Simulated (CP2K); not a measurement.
**CH2BrF (bromofluoromethane) at GFN1-xTB**

What is the vertical ionisation energy of CH2BrF (bromofluoromethane) at GFN1-xTB? 

The results are computed with CP2K 2026.2.

4 further runs of the same task are left out: 3 that didn't finish, 1 set aside as unsound or not needed.

## Step 1: The structure to begin with

The species is CH2BrF (5 atoms), meant as a singlet with charge 0. As SMILES, `FCBr`. The coordinates come from a PBE0-D4/def2-TZVP relaxation.

Bond lengths: F1–C2 1.352 Å, C2–Br3 1.935 Å, C2–H4 1.088 Å, C2–H5 1.088 Å. Angles: F1–C2–Br3 110.7°, F1–C2–H4 109.8°, F1–C2–H5 109.8°, Br3–C2–H4 106.9°, Br3–C2–H5 106.9°, H4–C2–H5 112.8°.

## Step 2: A single-point energy at GFN1-xTB

gas.inp reads:

```
&GLOBAL
    PROJECT_NAME gas
    RUN_TYPE ENERGY
    PRINT_LEVEL MEDIUM
&END GLOBAL
&FORCE_EVAL
    METHOD QUICKSTEP
    &DFT
        &QS
            METHOD XTB
            EPS_DEFAULT 1.0E-10
            &XTB
                GFN_TYPE 1
                CHECK_ATOMIC_CHARGES F
            &END XTB
        &END QS
        &POISSON
            PERIODIC NONE
            POISSON_SOLVER ANALYTIC
        &END POISSON
        ! SCF settings
        &SCF
            SCF_GUESS ATOMIC
            EPS_SCF 1.0E-07
            MAX_SCF 40
            &OT
                MINIMIZER CG
                PRECONDITIONER FULL_SINGLE_INVERSE
            &END OT
            &OUTER_SCF
                EPS_SCF 1.0E-07
                MAX_SCF 8
            &END OUTER_SCF
        &END SCF
        ! extra output
        &PRINT
            &MOMENTS
                PERIODIC F
                REFERENCE COM
                MAX_MOMENT 1
            &END MOMENTS
            &MO_CUBES
                NLUMO 3
                NHOMO -1
                WRITE_CUBE F
            &END MO_CUBES
            &HIRSHFELD OFF
            &END HIRSHFELD
        &END PRINT
    &END DFT
    ! structure
    &SUBSYS
        &CELL
            ABC 10.4 9.9 9.9
            PERIODIC NONE
        &END CELL
        &COORD
            F      0.686900     1.170700     0.163000
            C      0.150000    -0.066700     0.076600
            Br    -1.544900    -0.012500    -0.855200
            H      0.807700    -0.713600    -0.500400
            H     -0.049700    -0.451500     1.074600
        &END COORD
        &TOPOLOGY
            &CENTER_COORDINATES
            &END CENTER_COORDINATES
        &END TOPOLOGY
    &END SUBSYS
&END FORCE_EVAL
```

Launch:

```console
$ OMP_NUM_THREADS=1 cp2k.psmp -i gas.inp > gas.out 2>&1
```

Output:

```text
CP2K| version string:                                       CP2K version 2026.2
[...]
 GLOBAL| Method name                                                        CP2K
[...]
 GLOBAL| Run type                                                         ENERGY
[...]
                             - Atoms:                                          5
[...]
                             - Spherical basis functions:                     21
[...]
 Number of electrons:                                                         20
[...]
     1 OT CG       0.80E-01    0.0     0.16096272       -12.1249674839 -1.21E+01
[...]
    19 OT CG       0.93E-01    0.0     0.00000005       -12.2053853375 -1.40E-13
  *** SCF run converged in    19 steps ***
[...]
 TB_DIPOLE| Moment [Debye]          0.01625159      -1.74430122       0.29911640
 TB_DIPOLE| Derivative [a.u.]       0.00000000       0.00000000       0.00000000
[...]
 ENERGY| Total FORCE_EVAL ( QS ) energy [hartree]            -12.205385337536962
[...]
```

Wall time 0.54 s (1 thread of Arm Neoverse V1, shared host).

## Step 3: The doublet cation at the same level

run.inp reads:

```
&GLOBAL
  PROJECT_NAME run
  RUN_TYPE ENERGY
  PRINT_LEVEL MEDIUM
&END GLOBAL

&FORCE_EVAL
  METHOD QS
  &DFT
    CHARGE 1
    MULTIPLICITY 2
    SPIN_POLARIZED T
    &QS
      METHOD XTB
      EPS_DEFAULT 1.0E-10
      &XTB
        GFN_TYPE 1
        CHECK_ATOMIC_CHARGES F
      &END XTB
    &END QS
    &POISSON
      PERIODIC NONE
      POISSON_SOLVER ANALYTIC
    &END POISSON
    &SCF
      SCF_GUESS ATOMIC
      EPS_SCF 1.0E-07
      MAX_SCF 40
      &OT ON
        MINIMIZER CG
        PRECONDITIONER FULL_SINGLE_INVERSE
      &END OT
      &OUTER_SCF
        EPS_SCF 1.0E-07
        MAX_SCF 8
      &END OUTER_SCF
    &END SCF
    &PRINT
      &MOMENTS
        PERIODIC F
        REFERENCE COM
        MAX_MOMENT 1
      &END MOMENTS
      &MO_CUBES
        NLUMO 3
        NHOMO -1
        WRITE_CUBE F
      &END MO_CUBES
      &HIRSHFELD OFF
      &END HIRSHFELD
    &END PRINT
  &END DFT
  &SUBSYS
    &CELL
      ABC [angstrom] 10.4 9.9 9.9
      PERIODIC NONE
    &END CELL
    &COORD
      F      0.686900     1.170700     0.163000
      C      0.150000    -0.066700     0.076600
      Br    -1.544900    -0.012500    -0.855200
      H      0.807700    -0.713600    -0.500400
      H     -0.049700    -0.451500     1.074600
    &END COORD
    &TOPOLOGY
      &CENTER_COORDINATES
      &END CENTER_COORDINATES
    &END TOPOLOGY
  &END SUBSYS
&END FORCE_EVAL
```

Launch:

```console
$ OMP_NUM_THREADS=1 cp2k.psmp -i run.inp > run.out 2>&1
```

Output:

```text
CP2K| version string:                                       CP2K version 2026.2
[...]
 GLOBAL| Method name                                                        CP2K
[...]
 GLOBAL| Run type                                                         ENERGY
[...]
                             - Atoms:                                          5
[...]
                             - Spherical basis functions:                     21
[...]
 Number of electrons:                                                         10
[...]
     1 OT CG       0.80E-01    0.0     0.06349795       -11.4801779458 -1.15E+01
[...]
    23 OT CG       0.17E+00    0.0     0.00000009       -11.5824516404 -5.76E-13
  *** SCF run converged in    23 steps ***
[...]
 TB_DIPOLE| Moment [Debye]          3.14738173      -2.61620039       2.14886250
 TB_DIPOLE| Derivative [a.u.]       0.00000000       0.00000000       0.00000000
[...]
 ENERGY| Total FORCE_EVAL ( QS ) energy [hartree]            -11.582451640371012
[...]
```

Run time: 0.76 s. Hardware: 1 thread of Arm Neoverse V1, shared host.

## Step 4: Summary of results

At GFN1-xTB:

| quantity | value |
| --- | --- |
| singlet CH2BrF: total energy | -12.20539 Eh |
| singlet CH2BrF: dipole moment (from atomic charges alone) | 1.77 D |
| singlet CH2BrF: HOMO energy | -12.13 eV |
| singlet CH2BrF: dispersion energy | -2.51 kJ/mol |
| doublet cation: total energy | -11.58245 Eh |
| doublet cation: HOMO energy (highest over α and β) | -21.40 eV |
| doublet cation: dispersion energy | -2.51 kJ/mol |
| vertical ionisation energy (to the doublet cation) | 16.951 eV |

**Reading.** The vertical ionisation energy comes to 16.95 eV (1636 kJ/mol). No empirical shift is applied, and without it xTB methods put this difference several eV too high. The dipole (singlet CH2BrF) comes from point charges on the atoms alone, without atomic dipoles, so it is partial.
